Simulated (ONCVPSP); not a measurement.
# Cf: variants of one ONCV potential, part 2 of 3

Aim: generate and test one potential in full, then change one design choice at a time and see what happens to hardness, ghosts and transferability.

ONCVPSP 4.0.1; first potential PBE, fully relativistic. Earlier steps stand in the parts before.

## 5. Convergence and ghost test

Read off the output, the cutoffs (Ha) at which the residual kinetic energy of the hardest occupied pseudo-wave falls to 1 and 0.1 mHa per electron: 49 Ha and 55 Ha.

The program's own ghost test: no bound ghost flagged; GHOST(+) flagged for s at 8.8 eV, p3/2 at 66.0 eV.

Cutoff (Ha) at which the first wave of each channel reaches a given error (Ha per electron):

```
  error     s     p     d     f
1.0e-02   3.2   4.2   4.3  41.6
3.2e-03   3.6   4.8   5.1  45.5
1.0e-03   4.2   5.4   5.9  48.8
3.2e-04   4.8   6.0   6.6  51.6
1.0e-04   5.5   6.8   7.2  54.5
3.2e-05   6.7   7.8   7.9  56.8
1.0e-05  12.2  28.1  15.7  58.9
```

## 6. Changed: core correction Teter function, fcfact 2.25, rcfact 1.82 …

In full, the change is: core correction Teter function, fcfact 2.25, rcfact 1.82 (was Teter function, fcfact 2.25, rcfact 1.75).

The input, Cf.dat:

```
# ATOM AND REFERENCE CONFIGURATION
# atsym  z   nc   nv     iexc    psfile
  Cf 98.00   13    5        4      upf
#
#   n    l    f
    1    0    2.00
    2    0    2.00
    2    1    6.00
    3    0    2.00
    3    1    6.00
    3    2   10.00
    4    0    2.00
    4    1    6.00
    4    2   10.00
    4    3   14.00
    5    0    2.00
    5    1    6.00
    5    2   10.00
    5    3   10.00
    6    0    2.00
    6    1    6.00
    7    0    1.75
    7    1    0.25
#
# PSEUDOPOTENTIAL AND OPTIMIZATION
# lmax
    3
#
#   l,   rc,      ep,       ncon, nbas, qcut
    0    2.40    0.00    3    6    4.10
    1    2.70    0.00    5    9    4.10
    2    2.40    0.07    4    7    4.00
    3    1.55    0.00    3    8   11.30
#
# LOCAL POTENTIAL
# lloc, lpopt,  rc(5),   dvloc0
    4    2    1.10    0.00
#
# VANDERBILT-KLEINMAN-BYLANDER PROJECTORs
# l, nproj, debl
    0    2    3.80
    1    2    3.00
    2    2    0.70
    3    2    1.80
#
# MODEL CORE CHARGE
# icmod, fcfact, rcfact
    3    2.25    1.82
#
# LOG DERIVATIVE ANALYSIS
# epsh1, epsh2, depsh
   -4.00    5.00    0.02
#
# OUTPUT GRID
# rlmax, drl
    6.00    0.01
#
# TEST CONFIGURATIONS
# ncnf
    4
# nvcnf
#   n    l    f
    5
    5    3   10.00
    6    0    2.00
    6    1    6.00
    7    0    2.00
    7    1    0.00
#
    5
    5    3   10.00
    6    0    2.00
    6    1    6.00
    7    0    1.00
    7    1    0.00
#
    5
    5    3   10.00
    6    0    2.00
    6    1    6.00
    7    0    0.00
    7    1    0.00
#
    5
    5    3    8.00
    6    0    2.00
    6    1    6.00
    7    0    0.00
    7    1    0.00
#
```

On the command line:

```sh
$ oncvpspr.x < Cf.dat > Cf.out
```

The output, Cf.out (without the consistency checks and plot data):

```text
ONCVPSP  (Optimized Norm-Conservinng Vanderbilt PSeudopotential)
relativistic version 4.0.1

[... all-electron levels as in step 2 ...]

Begin loop to  construct optimized pseudo wave functions
and semi-local pseudopoentials for all angular momenta

Calculating optimized projector #   1

 for l=   0

    Fraction of norm inside rc  0.984795
    Optimizing pswf for qcut=   4.10 a_B^-1,  ecut=   8.42 Ha
    Residual kinetic energy error=  1.40D-05 Ha

    Energy error per electron        Cutoff
         Ha          eV             Ha
         0.01000     0.27211        3.17
         0.00100     0.02721        4.16
         0.00010     0.00272        5.53
         0.00001     0.00027       12.18

Calculating optimized projector #   2

 for l=   0

    Fraction of norm inside rc  0.109141
    Optimizing pswf for qcut=   4.10 a_B^-1,  ecut=   8.42 Ha
    Residual kinetic energy error=  7.34D-05 Ha

    Energy error per electron        Cutoff
         Ha          eV             Ha
         0.01000     0.27211        2.46
         0.00100     0.02721        4.00
         0.00010     0.00272        8.10
         0.00001     0.00027       21.52

Calculating optimized projector #   1

 for l=   1

    Fraction of norm inside rc  0.930211
    Optimizing pswf for qcut=   4.10 a_B^-1,  ecut=   8.42 Ha
    Residual kinetic energy error=  2.70D-05 Ha

    Energy error per electron        Cutoff
         Ha          eV             Ha
         0.01000     0.27211        4.16
         0.00100     0.02721        5.39
         0.00010     0.00272        6.82
         0.00001     0.00027       28.11

Calculating optimized projector #   2

 for l=   1

    Fraction of norm inside rc  0.024693
    Optimizing pswf for qcut=   4.10 a_B^-1,  ecut=   8.42 Ha
    Residual kinetic energy error=  8.99D-06 Ha

    Energy error per electron        Cutoff
         Ha          eV             Ha
         0.01000     0.27211        2.36
         0.00100     0.02721        3.91
         0.00010     0.00272        5.20
         0.00001     0.00027        8.11

Calculating optimized projector #   1

 for l=   1

    Fraction of norm inside rc  0.980926
    Optimizing pswf for qcut=   4.10 a_B^-1,  ecut=   8.42 Ha
    Residual kinetic energy error=  1.77D-04 Ha

    Energy error per electron        Cutoff
         Ha          eV             Ha
         0.01000     0.27211        5.84
         0.00100     0.02721        7.31
         0.00010     0.00272       10.03
         0.00001     0.00027       29.47

Calculating optimized projector #   2

 for l=   1

    Fraction of norm inside rc  0.054117
    Optimizing pswf for qcut=   4.10 a_B^-1,  ecut=   8.42 Ha
    Residual kinetic energy error=  1.47D-05 Ha

    Energy error per electron        Cutoff
         Ha          eV             Ha
         0.01000     0.27211        3.81
         0.00100     0.02721        5.80
         0.00010     0.00272        7.25
         0.00001     0.00027        9.46

WARNING wellstate: moderately localized bound state found for n= 6 l=  2
WARNING scattering state with energy  0.05000000
WARNING will be used for the first projector

   Wellstate for l =  2  n =  6 kap= -3
     eigenvalue =   0.0500
     asymptotic potential =   0.5500
     half-point radius =  4.0157

   Wellstate for l =  2  n =  7 kap= -3
     eigenvalue =   0.7500
     asymptotic potential =   1.2500
     half-point radius =  4.6228

Calculating optimized projector #   1

 for l=   2

    Fraction of norm inside rc  0.481741
    Optimizing pswf for qcut=   4.00 a_B^-1,  ecut=   8.00 Ha
    Residual kinetic energy error=  2.68D-05 Ha

    Energy error per electron        Cutoff
         Ha          eV             Ha
         0.01000     0.27211        4.30
         0.00100     0.02721        5.89
         0.00010     0.00272        7.23
         0.00001     0.00027       15.72

Calculating optimized projector #   2

 for l=   2

    Fraction of norm inside rc  0.251874
    Optimizing pswf for qcut=   4.00 a_B^-1,  ecut=   8.00 Ha
    Residual kinetic energy error=  6.51D-05 Ha

    Energy error per electron        Cutoff
         Ha          eV             Ha
         0.01000     0.27211        4.66
         0.00100     0.02721        6.32
         0.00010     0.00272        7.72
         0.00001     0.00027       16.36

   Wellstate for l =  2  n =  6 kap=  2
     eigenvalue =   0.0700

   Wellstate for l =  2  n =  7 kap=  2
     eigenvalue =   0.7190

Calculating optimized projector #   1

 for l=   2

    Fraction of norm inside rc  0.525880
    Optimizing pswf for qcut=   4.00 a_B^-1,  ecut=   8.00 Ha
    Residual kinetic energy error=  6.88D-05 Ha

    Energy error per electron        Cutoff
         Ha          eV             Ha
         0.01000     0.27211        4.78
         0.00100     0.02721        6.45
         0.00010     0.00272        7.77
         0.00001     0.00027       11.53

Calculating optimized projector #   2

 for l=   2

    Fraction of norm inside rc  0.246111
    Optimizing pswf for qcut=   4.00 a_B^-1,  ecut=   8.00 Ha
    Residual kinetic energy error=  1.59D-04 Ha

    Energy error per electron        Cutoff
         Ha          eV             Ha
         0.01000     0.27211        5.09
         0.00100     0.02721        6.80
         0.00010     0.00272        8.81
         0.00001     0.00027       16.36

   Wellstate for l =  3  n =  6 kap= -4
     eigenvalue =   1.6642
     asymptotic potential =   2.1642
     half-point radius =  2.6809

Calculating optimized projector #   1

 for l=   3

    Fraction of norm inside rc  0.775759
    Optimizing pswf for qcut=  11.30 a_B^-1,  ecut=  63.90 Ha
    Residual kinetic energy error=  1.15D-06 Ha

    Energy error per electron        Cutoff
         Ha          eV             Ha
         0.01000     0.27211       41.62
         0.00100     0.02721       48.78
         0.00010     0.00272       54.46
         0.00001     0.00027       58.95

Calculating optimized projector #   2

 for l=   3

    Fraction of norm inside rc  0.148232
    Optimizing pswf for qcut=  11.30 a_B^-1,  ecut=  63.90 Ha
    Residual kinetic energy error=  1.40D-06 Ha

    Energy error per electron        Cutoff
         Ha          eV             Ha
         0.01000     0.27211       41.23
         0.00100     0.02721       49.21
         0.00010     0.00272       55.51
         0.00001     0.00027       60.09

   Wellstate for l =  3  n =  6 kap=  3
     eigenvalue =   1.6050

Calculating optimized projector #   1

 for l=   3

    Fraction of norm inside rc  0.802563
    Optimizing pswf for qcut=  11.30 a_B^-1,  ecut=  63.90 Ha
    Residual kinetic energy error=  8.73D-07 Ha

    Energy error per electron        Cutoff
         Ha          eV             Ha
         0.01000     0.27211       42.04
         0.00100     0.02721       49.14
         0.00010     0.00272       54.74
         0.00001     0.00027       59.01

Calculating optimized projector #   2

 for l=   3

    Fraction of norm inside rc  0.145004
    Optimizing pswf for qcut=  11.30 a_B^-1,  ecut=  63.90 Ha
    Residual kinetic energy error=  1.57D-06 Ha

    Energy error per electron        Cutoff
         Ha          eV             Ha
         0.01000     0.27211       41.51
         0.00100     0.02721       49.49
         0.00010     0.00272       55.70
         0.00001     0.00027       60.31

Construct Vanderbilt / Kleinmman-Bylander projectors

B matrix Hermiticity error, ll=  0  kap= -1
   1   2    2.0895D-04

  Orthonormal projector coefficients  8.7964E+00  1.4572E+00

B matrix Hermiticity error, ll=  1  kap= -2
   1   2    3.3056D-05

  Orthonormal projector coefficients  7.0259E+00  7.0379E-01

B matrix Hermiticity error, ll=  1  kap=  1
   1   2    7.6974D-05

  Orthonormal projector coefficients  7.0060E+00  9.2614E-01

B matrix Hermiticity error, ll=  2  kap= -3
   1   2    5.9162D-05

  Orthonormal projector coefficients  5.2125E+00  4.0842E-01

B matrix Hermiticity error, ll=  2  kap=  2
   1   2    6.2735D-05

  Orthonormal projector coefficients  5.2897E+00  4.2512E-01

B matrix Hermiticity error, ll=  3  kap= -4
   1   2    4.7284D-04

  Orthonormal projector coefficients -6.6441E+00 -1.4111E+00

B matrix Hermiticity error, ll=  3  kap=  3
   1   2    4.9319D-04

  Orthonormal projector coefficients -6.8871E+00 -1.5145E+00

 Orthonormal scalar projector coefficients, l =  1
  6.9496E+00  7.6310E-01  8.0827E-02  3.6785E-03

 Orthonormal spin-orbit projector coefficients, l =  1
 -1.1353E+00  8.1543E-01  2.1644E-01 -3.1476E-02

 Orthonormal scalar projector coefficients, l =  2
  5.2387E+00  4.1450E-01  4.9881E-03  2.5652E-04

 Orthonormal spin-orbit projector coefficients, l =  2
 -1.5544E-01  9.4363E-02  2.6668E-02 -3.1569E-03

 Orthonormal scalar projector coefficients, l =  3
 -6.7482E+00 -1.4554E+00 -3.0299E-05 -6.2648E-06

 Orthonormal spin-orbit projector coefficients, l =  3
  7.0445E-02  2.9248E-02 -5.1755E-04 -1.9426E-04

Model core correction analysis
  based on d2Exc/dn_idn_j

d2excae - all-electron derivatives

   -1.261678D-02   -1.168625D-02   -8.631245D-03   -1.692037D-03
   -5.182984D-04
   -1.168619D-02   -1.700040D-02   -1.303481D-02   -9.973051D-04
   -3.972522D-04
   -8.631197D-03   -1.303481D-02   -1.399548D-02   -2.726006D-03
   -6.226055D-04
   -1.691830D-03   -9.971931D-04   -2.725446D-03   -2.213993D-02
   -1.551190D-02
   -5.180240D-04   -3.972409D-04   -6.222560D-04   -1.550804D-02
   -2.514413D-02

d2excps - pseudofunction derivatives with no core correction

   -2.531659D-02   -2.241549D-02   -1.566828D-02   -2.483501D-03
   -8.017395D-04
   -2.241441D-02   -3.179577D-02   -1.676651D-02   -2.317971D-03
   -5.285346D-04
   -1.566824D-02   -1.676654D-02   -1.887908D-02   -3.509534D-03
   -7.372377D-04
   -2.483066D-03   -2.317686D-03   -3.508369D-03   -2.598102D-02
   -1.760840D-02
   -8.013653D-04   -5.285169D-04   -7.366757D-04   -1.759830D-02
   -2.883656D-02

rms 2nd derivative error    5.672676E-03

rmatch, rhocmatch    0.9472   17.0948

Teter function model core charge with specified parameters

d2excps - pseudofunction derivatives with core correction

   -1.652188D-02   -1.485954D-02   -1.114770D-02   -2.094836D-03
   -6.314978D-04
   -1.485955D-02   -1.588868D-02   -1.165577D-02   -1.238385D-03
   -3.443469D-04
   -1.114765D-02   -1.165571D-02   -1.449548D-02   -3.296544D-03
   -6.186934D-04
   -2.094401D-03   -1.238103D-03   -3.295391D-03   -2.569129D-02
   -1.757939D-02
   -6.311173D-04   -3.443181D-04   -6.181275D-04   -1.756926D-02
   -2.882636D-02

rms 2nd derivative error    1.888498E-03

Pseudoatom total energy -128.744636

Diagnostic tests using Vanderbilt-Kleinman-Bylander pseudopotentials
  relativistic with J = L +/- 1/2 projectors

   l  kap   rcore       rmatch      e in        delta e    norm test   slope test

   0  -1   2.4084289   2.4815540  -2.0742644   0.0000066   1.0001951   1.0001819
   0  -1   2.4084289   2.4815540  -0.1573132   0.0000065   1.0000622   0.9999805

   1  -2   2.7145224   2.7969412  -0.7973000  -0.0000001   1.0000967   1.0000978
   1   1   2.7145224   2.7969412  -1.2718569   0.0000007   1.0001411   1.0001334
   1  -2   2.7145224   2.7969412  -0.0357910   0.0000003   1.0000156   1.0000133
   1   1   2.7145224   2.7969412  -0.0567081   0.0000011   1.0000213   1.0000182

   2  -3   2.4084289   2.4815540   0.0500000   0.0000012   1.0000820   1.0000820
   2   2   2.4084289   2.4815540   0.0190279   0.0000019   1.0000838   1.0000838
   2  -3   2.4084289   2.4815540   0.7500000   0.0000009   1.0001677   1.0001677
   2   2   2.4084289   2.4815540   0.7228638   0.0000008   1.0001736   1.0001736

   3  -4   1.5562567   1.6035080  -0.1357551  -0.0000286   1.0002060   1.0002073
   3   3   1.5562567   1.6035080  -0.1950419  -0.0000122   1.0002368   1.0001692
   3  -4   1.5562567   1.6035080   1.6642449   0.0000112   1.0004982   1.0004982
   3   3   1.5562567   1.6035080   1.6427305   0.0000208   1.0004927   1.0004927

Diagnostic tests using Vanderbilt-Kleinman-Bylander pseudopotentials
  relativistic with scalar and spin-orbit non-local projectors

   l  kap   rcore       rmatch      e in        delta e    norm test   slope test

   0  -1   2.4084289   2.4815540  -2.0742644   0.0000066   1.0001951   1.0001819
   0  -1   2.4084289   2.4815540  -0.1573132   0.0000065   1.0000622   0.9999805

   1  -2   2.7145224   2.7969412  -0.7973000  -0.0000028   1.0001135   1.0001122
   1   1   2.7145224   2.7969412  -1.2718569  -0.0000186   1.0002093   1.0001920
   1  -2   2.7145224   2.7969412  -0.0357910  -0.0000019   0.9999033   1.0000084
   1   1   2.7145224   2.7969412  -0.0567081  -0.0000068   0.9998740   1.0000822

   2  -3   2.4084289   2.4815540   0.0500000  -0.0005720   1.0000650   1.0000650
   2   2   2.4084289   2.4815540   0.0190279  -0.0005570   1.0000512   1.0000512
   2  -3   2.4084289   2.4815540   0.7500000  -0.0004668   1.0000249   1.0000249
   2   2   2.4084289   2.4815540   0.7228638  -0.0004179   1.0000016   1.0000016

   3  -4   1.5562567   1.6035080  -0.1357551  -0.0000271   1.0002061   1.0002093
   3   3   1.5562567   1.6035080  -0.1950419  -0.0000106   1.0002368   1.0001710
   3  -4   1.5562567   1.6035080   1.6642449   0.0000115   1.0004985   1.0004985
   3   3   1.5562567   1.6035080   1.6427305   0.0000210   1.0004930   1.0004930

Ghost test for J = L + 1/2

 Testing for bound ghosts
   n   l    E NL Schr. Eq   E Basis Diag.   E Cutoff

   1   0       -2.074258       -2.073984     22.40
   2   0       -0.157307       -0.144056     22.40

   2   1       -0.797300       -0.797295     54.04
   3   1       -0.035791        0.008415     54.04

   3   2       -0.035149       -0.019058     44.39

   4   3       -0.135784       -0.133624    160.67

 Testing for highly-localized positive-energy ghosts
       l    <radius>/rc     E Basis Diag.   E Cutoff

       0        0.701618        0.323531     22.40  WARNING - GHOST(+)

       1        0.778483        2.427156     54.04  WARNING - GHOST(+)

Ghost test for J = L - 1/2

 Testing for bound ghosts
   n   l    E NL Schr. Eq   E Basis Diag.   E Cutoff

   1   0       -2.074258       -2.073984     22.40
   2   0       -0.157307       -0.144056     22.40

   2   1       -1.271856       -1.271846     54.04
   3   1       -0.056707       -0.032346     54.04

   3   2       -0.050472       -0.039389     44.39

   4   3       -0.195054       -0.193628    160.67

 Testing for highly-localized positive-energy ghosts
       l    <radius>/rc     E Basis Diag.   E Cutoff

       0        0.701618        0.323531     22.40  WARNING - GHOST(+)

Test configuration 0

   n   l kap    f        eae           eps        diff
   1   0  -1  2.0000-4977.84770059
   2   0  -1  2.0000 -952.60139039
   2   1  -2  4.0000 -726.08713321
   2   1   1  2.0000 -919.87924852
   3   0  -1  2.0000 -245.19187697
   3   1  -2  4.0000 -185.01350092
   3   1   1  2.0000 -230.41339062
   3   2  -3  6.0000 -153.56634502
   3   2   2  4.0000 -162.40736557
   4   0  -1  2.0000  -64.69892364
   4   1  -2  4.0000  -45.72627733
   4   1   1  2.0000  -57.93612726
   4   2  -3  6.0000  -33.02793339
   4   2   2  4.0000  -35.21532640
   4   3  -4  8.0000  -18.58152490
   4   3   3  6.0000  -19.18096804
   5   0  -1  2.0000  -14.72905966
   5   1  -2  4.0000   -8.88578041
   5   1   1  2.0000  -11.98676555
   5   2  -3  6.0000   -4.45585558
   5   2   2  4.0000   -4.91585732
   5   3  -4  5.7143   -0.13575509   -0.13578374   -2.86E-05
   5   3   3  4.2857   -0.19504185   -0.19505400   -1.22E-05
   6   0  -1  2.0000   -2.07426435   -2.07425775    6.60E-06
   6   1  -2  4.0000   -0.79729999   -0.79730013   -1.34E-07
   6   1   1  2.0000   -1.27185687   -1.27185614    7.32E-07
   7   0  -1  1.7500   -0.15731323   -0.15730671    6.52E-06
   7   1  -2  0.1667   -0.03579099   -0.03579072    2.68E-07
   7   1   1  0.0833   -0.05670812   -0.05670698    1.13E-06

    Total energies and differences
      AE_ref= -3.31091422E+04  AE_tst= -3.31091422E+04  dif=  0.00E+00
      PS_ref= -1.28744636E+02  PS_tst= -1.28744636E+02  dif= -1.25E-12
      PSP excitation error=  1.25E-12

Test configuration 1

   n   l kap    f        eae           eps        diff
   1   0  -1  2.0000-4977.83089978
   2   0  -1  2.0000 -952.58478813
   2   1  -2  4.0000 -726.07054220
   2   1   1  2.0000 -919.86261985
   3   0  -1  2.0000 -245.17541330
   3   1  -2  4.0000 -184.99704088
   3   1   1  2.0000 -230.39691947
   3   2  -3  6.0000 -153.54988162
   3   2   2  4.0000 -162.39089718
   4   0  -1  2.0000  -64.68243379
   4   1  -2  4.0000  -45.70978328
   4   1   1  2.0000  -57.91963772
   4   2  -3  6.0000  -33.01144132
   4   2   2  4.0000  -35.19883490
   4   3  -4  8.0000  -18.56504753
   4   3   3  6.0000  -19.16449160
   5   0  -1  2.0000  -14.71253972
   5   1  -2  4.0000   -8.86921248
   5   1   1  2.0000  -11.97023675
   5   2  -3  6.0000   -4.43922247
   5   2   2  4.0000   -4.89924411
   5   3  -4  5.7143   -0.11899414   -0.11900786   -1.37E-05
   5   3   3  4.2857   -0.17824631   -0.17823406    1.22E-05
   6   0  -1  2.0000   -2.05712348   -2.05719017   -6.67E-05
   6   1  -2  4.0000   -0.78030636   -0.78043136   -1.25E-04
   6   1   1  2.0000   -1.25467667   -1.25478619   -1.10E-04
   7   0  -1  2.0000   -0.14664211   -0.14662356    1.86E-05
   7   1  -2  0.0000   -0.02780269   -0.02780269    0.00E+00
   7   1   1  0.0000   -0.04807154   -0.04807154    0.00E+00

    Total energies and differences
      AE_ref= -3.31091422E+04  AE_tst= -3.31091705E+04  dif= -2.83E-02
      PS_ref= -1.28744636E+02  PS_tst= -1.28772918E+02  dif= -2.83E-02
      PSP excitation error= -1.15E-05

Test configuration 2

   n   l kap    f        eae           eps        diff
   1   0  -1  2.0000-4978.07393384
   2   0  -1  2.0000 -952.82657503
   2   1  -2  4.0000 -726.31227765
   2   1   1  2.0000 -920.10461707
   3   0  -1  2.0000 -245.41625072
   3   1  -2  4.0000 -185.23785394
   3   1   1  2.0000 -230.63781348
   3   2  -3  6.0000 -153.79071767
   3   2   2  4.0000 -162.63176893
   4   0  -1  2.0000  -64.92336720
   4   1  -2  4.0000  -45.95073790
   4   1   1  2.0000  -58.16057233
   4   2  -3  6.0000  -33.25238224
   4   2   2  4.0000  -35.43977493
   4   3  -4  8.0000  -18.80589652
   4   3   3  6.0000  -19.40533623
   5   0  -1  2.0000  -14.95357618
   5   1  -2  4.0000   -9.11053578
   5   1   1  2.0000  -12.21132763
   5   2  -3  6.0000   -4.68092265
   5   2   2  4.0000   -5.14083151
   5   3  -4  5.7143   -0.36126460   -0.36147346   -2.09E-04
   5   3   3  4.2857   -0.42072673   -0.42095258   -2.26E-04
   6   0  -1  2.0000   -2.30136677   -2.30105653    3.10E-04
   6   1  -2  4.0000   -1.02375895   -1.02343884    3.20E-04
   6   1   1  2.0000   -1.49909815   -1.49883190    2.66E-04
   7   0  -1  1.0000   -0.34419869   -0.34428859   -8.99E-05
   7   1  -2  0.0000   -0.17975633   -0.17975633    0.00E+00
   7   1   1  0.0000   -0.21801380   -0.21801380    0.00E+00

    Total energies and differences
      AE_ref= -3.31091422E+04  AE_tst= -3.31089273E+04  dif=  2.15E-01
      PS_ref= -1.28744636E+02  PS_tst= -1.28529771E+02  dif=  2.15E-01
      PSP excitation error=  1.83E-06

Test configuration 3

psatom_r: WARNING lschvkbb convergence error n,l,kap,iter=   3   1  -2

ea(ii),et,emin,emax -3.873597E-02 -4.260957E-02 -4.260957E-02 -4.260957E-02
run_config_r: WARNING for fully non-local PS atom,
 WARNING no output for configuration 4

Test configuration 4

psatom_r: WARNING lschvkbb convergence error n,l,kap,iter=   4   3  -4

ea(ii),et,emin,emax -1.357837E-01 -1.493621E-01 -1.493621E-01 -1.493621E-01

psatom_r: WARNING lschvkbb convergence error n,l,kap,iter=   3   1  -2

ea(ii),et,emin,emax -3.579072E-02 -3.936979E-02 -3.936979E-02 -3.936979E-02
run_config_r: WARNING for fully non-local PS atom,
 WARNING no output for configuration 5
```

Run time: 12 s. Hardware: 1 thread, shared host.

The projector energies used in the d channel were 0.050, 0.750 Ha (j = l + 1/2); the program set a typed value aside.

2 tests gave no usable energy difference (5f10 6s2 6p6 7s0 7p0; 5f8 6s2 6p6 7s0 7p0).

Excitation and ionisation energies from 5f10 6s2 6p6 7s1.75 7p0.25, with the error of the potential.

```tsv
valence configuration	charge	ΔE all-electron (eV)	error AE − PS (meV)
5f10 6s2 6p6 7s2 7p0	0	-0.770	-0.3
5f10 6s2 6p6 7s1 7p0	+1	5.847	0.0
```

Against the first potential, the loose cutoff stays at 49 Ha, the largest error in the tests that it solved is -0.3 meV (5f10 6s2 6p6 7s2 7p0) and there is no bound ghost. The cutoff and ghost tests hold the potential at its reference, so a core or compensation setting can't move them.

[end of part 2 of 3]
